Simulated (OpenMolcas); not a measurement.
# SOS-MP2/ANO-R2 (sfX2C, Cholesky decomposition) run of CH5Sb (SMILES [CH3][SbH2])

What is the energy difference between two shapes of CH5Sb at SOS-MP2/ANO-R2 (sfX2C, Cholesky decomposition)? 

The results are computed with OpenMolcas 26.06.

5 further runs of the same task are left out: 5 set aside as unsound or not needed.

## Step 1: The molecule

CH5Sb has 7 atoms, charge 0, and is taken as a singlet. As SMILES, `[CH3][SbH2]`. The shape is that of a PBE0-D4/def2-TZVP optimisation.

Bond lengths: C1–Sb2 2.162 Å, C1–H3 1.090 Å, C1–H4 1.090 Å, C1–H5 1.088 Å, Sb2–H6 1.711 Å, Sb2–H7 1.711 Å. Angles: C1–Sb2–H6 94.2°, C1–Sb2–H7 94.2°, Sb2–C1–H3 108.7°, Sb2–C1–H4 108.7°, Sb2–C1–H5 111.0°, H6–Sb2–H7 91.2°, H3–C1–H4 108.9°, H3–C1–H5 109.8°, H4–C1–H5 109.7°.

## Step 2: A single-point energy at SOS-MP2/ANO-R2 (sfX2C, Cholesky decomposition)

Input file input.xyz:

```xyz
7

C     -0.610500    -0.478700    -0.404800
Sb     0.668300     0.179800     1.208900
H     -0.439300    -1.541500    -0.574800
H     -1.649200    -0.331800    -0.109300
H     -0.405800     0.077200    -1.317100
H      0.411600     1.843100     0.900200
H      2.086100     0.183800     0.251100
```

Input file calc.input:

```
* CH5Sb SOS-MP2

&GATEWAY
 Coord=input.xyz
 Basis=ANO-R2
 Group=NoSym

&SEWARD
 Low

&SCF
 PrOrbitals=1

&MBPT2
 SOSMP2
 Frozen=19
```

Command:

```sh
$ export MOLCAS_MEM=1860
$ pymolcas calc.input > calc.log
```

Output:

```text
--- Start Module: gateway ---
[...]
--- Stop Module: gateway /rc=_RC_ALL_IS_WELL_ ---
[...]
      Basis functions          171
[...]
--- Start Module: scf ---
[...]
       Convergence after  11 Iterations
[...]
::    Total SCF energy                              -6518.8028483556
[...]
      Total spin, S                                     0.0000000000
[...]
      Total electronic charge=   62.000000
      Total            charge=   -0.000000
[...]
      Dipole Moment (debye):
      Origin of the operator (angstrom)=    0.5327    0.1176    1.0181
                   X= -5.5553E-01               Y= -4.0941E-01               Z= -3.8795E-01           Total=  7.9167E-01
      Quadrupole Moment (debye*angstrom):
[...]
--- Stop Module: scf /rc=_RC_ALL_IS_WELL_ ---
[...]
--- Start Module: mbpt2 ---
[...]
WARNING!
Default frozen orbitals as non valence orbitals is overwritten by user input.
Default values:  19
[...]
::    Total MBPT2 energy                            -6519.4940609124
[...]
--- Stop Module: mbpt2 /rc=_RC_ALL_IS_WELL_ ---
[...]
```

Run time: 48 s. Hardware: 1 thread of Arm Neoverse V2, shared host; peak memory 0.26 GiB.

## Step 3: The distorted shape, same level

Input file input.xyz:

```xyz
7

C     -0.628261    -0.351108    -0.329822
Sb     0.696435     0.254704     1.197151
H     -0.388320    -1.619834    -0.538861
H     -1.551699    -0.296907    -0.165766
H     -0.401774     0.077303    -1.333313
H      0.401831     1.870321     0.951305
H      2.155924     0.155273     0.213703
```

Input file calc.inp:

```
&gateway
coord=input.xyz
basis=ANO-R2
group=NoSym
&seward
low
&scf
prorbitals=1
&mbpt2
sosmp2
frozen=19
```

Command:

```sh
$ export MOLCAS_MEM=1860
$ pymolcas calc.inp > calc.log
```

Output:

```text
--- Start Module: gateway ---
[...]
--- Stop Module: gateway /rc=_RC_ALL_IS_WELL_ ---
[...]
      Basis functions          171
[...]
--- Start Module: scf ---
[...]
       Convergence after  11 Iterations
[...]
::    Total SCF energy                              -6518.7590334782
[...]
      Total spin, S                                     0.0000000000
[...]
      Total electronic charge=   62.000000
      Total            charge=   -0.000000
[...]
      Dipole Moment (debye):
      Origin of the operator (angstrom)=    0.5573    0.1941    1.0142
                   X= -6.2564E-01               Y= -6.2854E-02               Z= -3.8146E-01           Total=  7.3545E-01
      Quadrupole Moment (debye*angstrom):
[...]
--- Stop Module: scf /rc=_RC_ALL_IS_WELL_ ---
[...]
--- Start Module: mbpt2 ---
[...]
WARNING!
Default frozen orbitals as non valence orbitals is overwritten by user input.
Default values:  19
[...]
::    Total MBPT2 energy                            -6519.4528806662
[...]
--- Stop Module: mbpt2 /rc=_RC_ALL_IS_WELL_ ---
[...]
```

Wall time 47 s (1 thread of Arm Neoverse V2, shared host); peak memory 0.26 GiB.

## Step 4: Summary of results

Level: SOS-MP2/ANO-R2 (sfX2C, Cholesky decomposition), 19 core orbitals frozen.

```
                                                     quantity           value
                                    first shape: total energy  -6519.49406 Eh
              first shape: dipole moment (mean-field density)          0.79 D
             first shape: HOMO energy (Hartree–Fock orbitals)        -9.28 eV
             first shape: LUMO energy (Hartree–Fock orbitals)         1.89 eV
           first shape: HOMO–LUMO gap (Hartree–Fock orbitals)        11.17 eV
    first shape: correlation energy (19 core orbitals frozen)      -691.2 mEh
                                distorted shape: total energy  -6519.45288 Eh
          distorted shape: dipole moment (mean-field density)          0.74 D
         distorted shape: HOMO energy (Hartree–Fock orbitals)        -9.22 eV
         distorted shape: LUMO energy (Hartree–Fock orbitals)         1.86 eV
       distorted shape: HOMO–LUMO gap (Hartree–Fock orbitals)        11.08 eV
distorted shape: correlation energy (19 core orbitals frozen)      -693.8 mEh
                       energy change with the atoms displaced        1.121 eV
```

In words: With the atoms displaced the energy rises by 1.12 eV (26 kcal/mol). The first shape isn't relaxed at this level, so the change isn't measured from a minimum. Mulliken charges (first shape) of the mean-field density run from -0.48 on C1 to +0.59 on Sb2; they depend strongly on the basis. Mulliken charges (distorted shape) of the mean-field density run from -0.47 on C1 to +0.62 on Sb2.
